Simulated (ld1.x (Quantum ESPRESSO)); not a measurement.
# Europium: generating and testing a PAW potential, part 2 of 2

Aim: build the potential from the settings below, then test how well it stands in for the atom: other configurations, scattering, ghost states and the plane-wave cutoff that it needs.

ld1.x (Quantum ESPRESSO) 7.5; PBE, scalar-relativistic. Step numbers count through all parts.

### Step 3. Testing the new file in other configurations

The input, Eu.test.in:

```
 &input
   title='Eu', zed=63., rel=1, dft='PBE', iswitch=2,
   config='[Xe] 4f7 5d0 6s2 6p0'
 /
 &test
   file_pseudo='Eu.UPF', nconf=8,
   configts(1)='4f7 5s2 5p6 5d0 6s2 6p0',
   configts(2)='4f7 5s2 5p6 5d0 6s1 6p0',
   configts(3)='4f7 5s2 5p6 5d0 6s0 6p0',
   configts(4)='4f6 5s2 5p6 5d0 6s0 6p0',
   configts(5)='4f7 5s2 5p6 5d0.5 6s1.5 6p0',
   configts(6)='4f7 5s2 5p6 5d1 6s0 6p0',
   configts(7)='4f5 5s2 5p6 5d0 6s0 6p0',
   configts(8)='4f7 5s2 5p6 5d1 6s1 6p0'
 /
```

Launch:

```sh
$ ld1.x < Eu.test.in > Eu.test.out
```

Eu.test.out, the pseudopotential blocks, each with the warnings that came before it:

```text
     ---------------------- Testing the pseudopotential ----------------------

     Eu
     scalar relativistic calculation

     atomic number is 63.00   valence charge is 17.00
     dft =SLA  PW   PBX  PBC   lsd =0 sic =0 latt =0  beta=0.20 tr2=1.0E-14
     mesh =1261 r(mesh) = 100.16965 xmin = -7.00 dx = 0.01250

     n l     nl             e AE (Ry)        e PS (Ry)    De AE-PS (Ry)
     4 3     4F   1( 7.00)       -0.19965       -0.19975        0.00010
     1 0     5S   1( 2.00)       -3.28277       -3.28285        0.00008
     2 1     5P   1( 6.00)       -1.74730       -1.74743        0.00014
     3 2     5D   1( 0.00)       -0.11443       -0.11446        0.00004
     2 0     6S   1( 2.00)       -0.26626       -0.26629        0.00003
     3 1     6P   1( 0.00)       -0.08792       -0.08794        0.00003

     eps = 4.5E-15  iter = 16

     Etot =  -21688.134426 Ry,  -10844.067213 Ha, -295082.101416 eV
     Etotps =  -641.978201 Ry,    -320.989100 Ha,   -8734.558392 eV

     Ekin =     369.537837 Ry,     184.768918 Ha,    5027.818404 eV
     Encl =    -704.750926 Ry,    -352.375463 Ha,   -9588.624823 eV
     Ehrt =     177.233817 Ry,      88.616908 Ha,    2411.388922 eV
     Ecxc =    -483.998929 Ry,    -241.999464 Ha,   -6585.140895 eV
     (Ecc =     -90.912206 Ry,     -45.456103 Ha,   -1236.923579 eV)

     ---------------------- End of pseudopotential test ----------------------

     ---------------------- Testing the pseudopotential ----------------------

     Eu
     [...]
     n l     nl             e AE (Ry)        e PS (Ry)    De AE-PS (Ry)
     4 3     4F   1( 7.00)       -0.65419       -0.65409       -0.00010
     1 0     5S   1( 2.00)       -3.74202       -3.74224        0.00022
     2 1     5P   1( 6.00)       -2.20537       -2.20552        0.00015
     3 2     5D   1( 0.00)       -0.52385       -0.52407        0.00022
     2 0     6S   1( 1.00)       -0.62670       -0.62673        0.00004
     3 1     6P   1( 0.00)       -0.39243       -0.39245        0.00002

     eps = 3.5E-15  iter = 16

     Etot =  -21687.692061 Ry,  -10843.846031 Ha, -295076.082731 eV
     Etotps =  -641.535630 Ry,    -320.767815 Ha,   -8728.536905 eV
     dEtot_ae =       0.442365 Ry
     dEtot_ps =       0.442571 Ry,   Delta E=      -0.000206 Ry

     [...]
     ---------------------- End of pseudopotential test ----------------------

     ---------------------- Testing the pseudopotential ----------------------

     Eu
     [...]
     n l     nl             e AE (Ry)        e PS (Ry)    De AE-PS (Ry)
     4 3     4F   1( 7.00)       -1.18690       -1.18648       -0.00043
     1 0     5S   1( 2.00)       -4.28010       -4.28068        0.00058
     2 1     5P   1( 6.00)       -2.73905       -2.73995        0.00090
     3 2     5D   1( 0.00)       -1.00115       -1.00213        0.00098
     2 0     6S   1( 0.00)       -1.02646       -1.02663        0.00017
     3 1     6P   1( 0.00)       -0.72712       -0.72736        0.00024

     eps = 3.1E-15  iter = 19

     Etot =  -21686.866256 Ry,  -10843.433128 Ha, -295064.847080 eV
     Etotps =  -640.709440 Ry,    -320.354720 Ha,   -8717.296015 eV
     dEtot_ae =       1.268170 Ry
     dEtot_ps =       1.268761 Ry,   Delta E=      -0.000591 Ry

     [...]
     ---------------------- End of pseudopotential test ----------------------

     Warning: n=4, l=3 expected 0 nodes, found 1
     ---------------------- Testing the pseudopotential ----------------------

     Eu
     [...]
     n l     nl             e AE (Ry)        e PS (Ry)    De AE-PS (Ry)
     4 3     4F   1( 6.00)       -2.43265       -2.42854       -0.00411
     1 0     5S   1( 2.00)       -5.35666       -5.34878       -0.00787  !
     2 1     5P   1( 6.00)       -3.74331       -3.74091       -0.00240
     3 2     5D   1( 0.00)       -1.80639       -1.80534       -0.00105
     2 0     6S   1( 0.00)       -1.63452       -1.63351       -0.00101
     3 1     6P   1( 0.00)       -1.24859       -1.24942        0.00083

     eps = 7.2E-15  iter = 27

     Etot =  -21685.072764 Ry,  -10842.536382 Ha, -295040.445375 eV
     Etotps =  -638.920843 Ry,    -319.460421 Ha,   -8692.960919 eV
     dEtot_ae =       3.061663 Ry
     dEtot_ps =       3.057358 Ry,   Delta E=       0.004305 Ry

     [...]
     ---------------------- End of pseudopotential test ----------------------

     ---------------------- Testing the pseudopotential ----------------------

     Eu
     [...]
     n l     nl             e AE (Ry)        e PS (Ry)    De AE-PS (Ry)
     4 3     4F   1( 7.00)       -0.15962       -0.16009        0.00047
     1 0     5S   1( 2.00)       -3.23919       -3.23898       -0.00022
     2 1     5P   1( 6.00)       -1.70673       -1.70636       -0.00037
     3 2     5D   1( 0.50)       -0.09278       -0.09279        0.00001
     2 0     6S   1( 1.50)       -0.25218       -0.25225        0.00007
     3 1     6P   1( 0.00)       -0.08195       -0.08201        0.00006

     eps = 7.0E-15  iter = 13

     Etot =  -21688.056553 Ry,  -10844.028277 Ha, -295081.041895 eV
     Etotps =  -641.900256 Ry,    -320.950128 Ha,   -8733.497898 eV
     dEtot_ae =       0.077873 Ry
     dEtot_ps =       0.077945 Ry,   Delta E=      -0.000071 Ry

     [...]
     ---------------------- End of pseudopotential test ----------------------

     ---------------------- Testing the pseudopotential ----------------------

     Eu
     [...]
     n l     nl             e AE (Ry)        e PS (Ry)    De AE-PS (Ry)
     4 3     4F   1( 7.00)       -0.52805       -0.52821        0.00016
     1 0     5S   1( 2.00)       -3.60834       -3.60721       -0.00113
     2 1     5P   1( 6.00)       -2.07985       -2.07815       -0.00170
     3 2     5D   1( 1.00)       -0.44008       -0.43972       -0.00035
     2 0     6S   1( 0.00)       -0.56935       -0.56932       -0.00003
     3 1     6P   1( 0.00)       -0.35124       -0.35124        0.00001

     eps = 4.4E-15  iter = 27

     Etot =  -21687.575657 Ry,  -10843.787828 Ha, -295074.498964 eV
     Etotps =  -641.419004 Ry,    -320.709502 Ha,   -8726.950126 eV
     dEtot_ae =       0.558770 Ry
     dEtot_ps =       0.559197 Ry,   Delta E=      -0.000427 Ry

     [...]
     ---------------------- End of pseudopotential test ----------------------
```

2 tests gave no usable energy difference (4f5 5s2 5p6 5d0 6s0 6p0; 4f7 5s2 5p6 5d1 6s1 6p0); the test run stopped with "negative rho".

Excitation and ionisation energies from 4f7 5s2 5p6 5d0 6s2 6p0, with the error of the potential. A star marks tests that logged a warning.

```tsv
valence configuration	charge	ΔE all-electron (eV)	error AE − PS (meV)
4f7 5s2 5p6 5d0 6s1 6p0	+1	6.019	-2.8
4f7 5s2 5p6 5d0 6s0 6p0	+2	17.254	-8.0
4f6 5s2 5p6 5d0 6s0 6p0 *	+3	41.656	+59
4f7 5s2 5p6 5d0.5 6s1.5 6p0	0	1.060	-1.0
4f7 5s2 5p6 5d1 6s0 6p0	+1	7.602	-5.8
```

### Step 4. Scattering by logarithmic derivatives

Taken from the files of the generation run. The phase is arctan(r·u′/u) with u = r·R, unwrapped, with energies in Ry. A pole is an energy at which the radial function vanishes at the test radius. The pseudo phase is shifted by a multiple of π to meet the all-electron one at the reference energy. Levels narrower than the energy grid can be missing from the poles. Left out: s, p, where the overlap operator is not positive , so their phases aren't trusted. The last column is the largest difference on the grid between −1 and +1 Ry.

| channel | radius (bohr) | reference (Ry) | poles AE | poles PS | window around the reference with phases within 0.05 rad (Ry) | largest difference near zero (rad) |
| --- | --- | --- | --- | --- | --- | --- |
| d | 4.71 | -0.11 | 0.02, 1.75, 4.71 | 0.02, 1.73, 4.22 | below 2.5 | 0.036 |
| f | 4.71 | -0.20 | -0.19, 1.36, 3.51 | -0.19, 1.36, 3.51 | the whole range | 0.000 |

Phases (rad) along the scan:

| E (Ry) | d AE | d PS | f AE | f PS |
| --- | --- | --- | --- | --- |
| -5.00 | 1.475 | 1.475 | 1.478 | 1.478 |
| -4.48 | 1.470 | 1.470 | 1.473 | 1.473 |
| -3.96 | 1.463 | 1.463 | 1.467 | 1.467 |
| -3.44 | 1.455 | 1.455 | 1.460 | 1.460 |
| -2.92 | 1.445 | 1.445 | 1.452 | 1.452 |
| -2.40 | 1.432 | 1.432 | 1.440 | 1.440 |
| -1.88 | 1.413 | 1.413 | 1.426 | 1.426 |
| -1.36 | 1.383 | 1.383 | 1.404 | 1.404 |
| -0.84 | 1.325 | 1.324 | 1.370 | 1.370 |
| -0.32 | 1.051 | 1.049 | 1.295 | 1.295 |
| 0.20 | -1.773 | -1.777 | -2.035 | -2.035 |
| 0.72 | -3.182 | -3.218 | -3.980 | -3.980 |
| 1.24 | -4.556 | -4.556 | -4.665 | -4.665 |
| 1.76 | -4.715 | -4.718 | -4.854 | -4.854 |
| 2.28 | -4.821 | -4.840 | -5.993 | -5.991 |
| 2.80 | -5.085 | -5.532 | -7.695 | -7.695 |
| 3.32 | -7.421 | -7.670 | -7.826 | -7.826 |
| 3.84 | -7.742 | -7.808 | -7.899 | -7.899 |
| 4.36 | -7.821 | -7.868 | -7.999 | -7.998 |
| 4.88 | -7.868 | -7.925 | -8.719 | -8.697 |

### Step 5. Cutoff and ghost test in a Bessel basis

A separate test, outside the generator: the pseudo-atom's Hamiltonian at the reference potential is diagonalised in spherical Bessel functions j_l(qr) that vanish at 20 bohr, with q² up to the cutoff.

No cutoffs are read. The overlap operator is not positive in s, p (lowest eigenvalue -0.760), so the test is not defined there. The ghost test is not conclusive.

### Step 6. Results

What follows sums up all 2 parts.

| quantity | value |
| --- | --- |
| cutoffs | not determined |
| bound ghosts | not determined |
| largest test error (AE − PS) | +59 meV, for 4f6 5s2 5p6 5d0 6s0 6p0 (this test logged a warning) (2 tests unsolved) |
| largest phase difference near zero energy, channels read | 0.036 rad |
| lowest eigenvalue of the overlap (Bessel basis) | -0.760 (s) |
| density cutoff estimated by the generator | 414 Ry |

**Reading.** The overlap operator is not positive definite in s, p, so a plane-wave run would break down once the basis is large enough. The worst unpolarised test, 4f6 5s2 5p6 5d0 6s0 6p0, is off by 59 meV on 41.7 eV; by total energies transferability rates as fair where solved. The test run broke off, so later configurations gave nothing; the verdict rests on few tests. No cutoffs are read. Ghosts could not be judged. Of the channels read, d scatters worst near zero energy, by up to 0.04 rad.

The run behind this needed 2.4 s (wall time) on one thread (processor not recorded).
